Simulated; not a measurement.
Hf2N: the effect of exact exchange

The system is Hf2N.

```
CELL_PARAMETERS angstrom
0.00000 3.08652 3.08652
3.08652 0.00000 3.08652
3.08652 3.08652 0.00000
ATOMIC_POSITIONS crystal
Hf 0.25000 0.25000 0.25000
Hf 0.00000 0.00000 0.00000
N 0.75000 0.75000 0.75000
```

The cell was built by a generator and needn't be a form met in nature.

Alike in all runs:

```yaml
Program: an electronic-structure code
Task: single point
Functional: HSE06 form with a typed share of exact exchange
Potentials_or_basis: built-in PAW
Cutoff: "420 eV (not typed: the program's choice for these potentials)"
k_mesh: 4 × 4 × 4
Occupations: fermi-dirac, width 0.05 eV
Spin: no spin polarisation
```

```csv
exact exchange,pressure (GPa)
0.05,0.2
0.1,-0.1
0.15,-0.5
0.2,-0.9
0.25,-1.2
0.3,-1.4
0.4,-1.6
0.5,?
```

Question: What does the run with exact exchange 0.5 give?

Answer: Pressure -2.2 GPa.

Worked out: A parabola through the other rows of the pressure, of slope 0.839 GPa per unit of exact exchange there, extrapolates to -1.7 GPa, against the run's -2.2.

Caveats: all runs use coarse meshes; the PAW data sets come from PBE, with cores solved anew for the run's functional, which leaves a small shift of forces and pressure; the thresholds are loose for stress.

Run times: 8 timed runs behind this (inputs of 3 atoms) needed 13 to 30 s of wall time each (median 19 s), on one NVIDIA H100 GPU, with 2 threads of AMD EPYC 7R13 (Zen 3). The hosts were shared with other jobs. The program was a development build.
